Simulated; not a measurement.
This script for a rigid scan of one bond length of CH5ClNSi, SMILES C[N][SiH2]Cl with the program's Python interface holds a mistake.

Script `ch5clnsi.py`:
```python
# -*- coding: utf-8 -*-
"""Stretching a bond of CH5ClNSi, the rest held rigid."""

import dft as az
from ase import Atoms
import numpy as np

atoms = Atoms(["C", "N", "Si", "Cl", "H", "H", "H", "H", "H"], positions=[
    (0.5104, 1.2701, 0.1458),
    (0.8229, -0.0717, 0.3979),
    (-0.4288, -1.2184, -0.123),
    (0.2615, -3.1306, 0.2916),
    (0.3219, 1.526, -0.95),
    (-0.4427, 1.6537, 0.6641),
    (1.2871, 1.9904, 0.4747),
    (-1.6285, -0.9609, 0.6145),
    (-0.6152, -1.105, -1.5327),
])
ch5clnsi = az.Crystal.molecule_from_ase(atoms)

symbols = [site.symbol for site in ch5clnsi.cartesian_sites]
start = np.array([site.position_ang for site in ch5clnsi.cartesian_sites])
axis = (start[3] - start[2]) / np.linalg.norm(start[3] - start[2])
moving = [3]
lengths, energies = [1.76, 1.91, 2.07, 2.28, 2.59, 3.11, 3.73, 4.56], []
for length in lengths:
    xyz = start.copy()
    xyz[moving] += (length - np.linalg.norm(start[3] - start[2])) * axis
    point = az.Crystal.molecule()
    for symbol, place in zip(symbols, xyz):
        point = point.atom(symbol, place.tolist())
    job = point
    job = job.basis(gaussian="cc-pVDZ")
    job = job.functional("PBE")
    job = job.spin("collinear", total=1)
    data = job.run(threads=1).report
    energies.append(data["free_energy_ev"])
    print(f"r = {length:6.3f} A  E = {energies[-1]:.5f} eV  <S^2> = {abs(data['mean_field']['state']['spin_squared']):.3f}")

print("energy above the lowest point (eV):", [round(e - min(energies), 3) for e in energies])
```

Output of `python ch5clnsi.py`:
```text
Traceback (most recent call last):
  File "ch5clnsi.py", line 33, in <module>
    job = job.basis(gaussian="cc-pVDZ")
          ^^^^^^^^^
AttributeError: 'Crystal' object has no attribute 'basis'
```

Find the fault and give the corrected script.

The fault: settings are called on the crystal, without .calculation(). The change:

```diff
--- before
+++ after
@@ -31,3 +31,3 @@
         point = point.atom(symbol, place.tolist())
-    job = point
+    job = point.calculation()
     job = job.basis(gaussian="cc-pVDZ")
```

After the fix:

```console
$ python ch5clnsi.py
r =  1.760 A  E = -22994.11782 eV  <S^2> = 0.753
r =  1.910 A  E = -22995.33834 eV  <S^2> = 0.753
r =  2.070 A  E = -22995.70596 eV  <S^2> = 0.753
r =  2.280 A  E = -22995.48126 eV  <S^2> = 0.753
r =  2.590 A  E = -22994.63502 eV  <S^2> = 0.753
r =  3.110 A  E = -22993.19419 eV  <S^2> = 0.754
r =  3.730 A  E = -22992.08187 eV  <S^2> = 1.027
r =  4.560 A  E = -22991.55331 eV  <S^2> = 1.393
energy above the lowest point (eV): [1.588, 0.368, 0.0, 0.225, 1.071, 2.512, 3.624, 4.153]
```

Caveats:
- Total energies depend on the basis set; only differences at equal settings carry meaning.
- The rest of the molecule is held rigid at a force-field or estimated start geometry, and the basis set is modest; single-reference methods fail as a bond breaks.
- The species is open-shell (spin multiplicity 2).
- The expectation value of S² is noticeably off S(S+1) in at least one run, so that state is spin-contaminated.
- Run time: 69 s on 1 thread of Arm Neoverse V2, with other jobs on the host, peak memory 0.29 GiB.
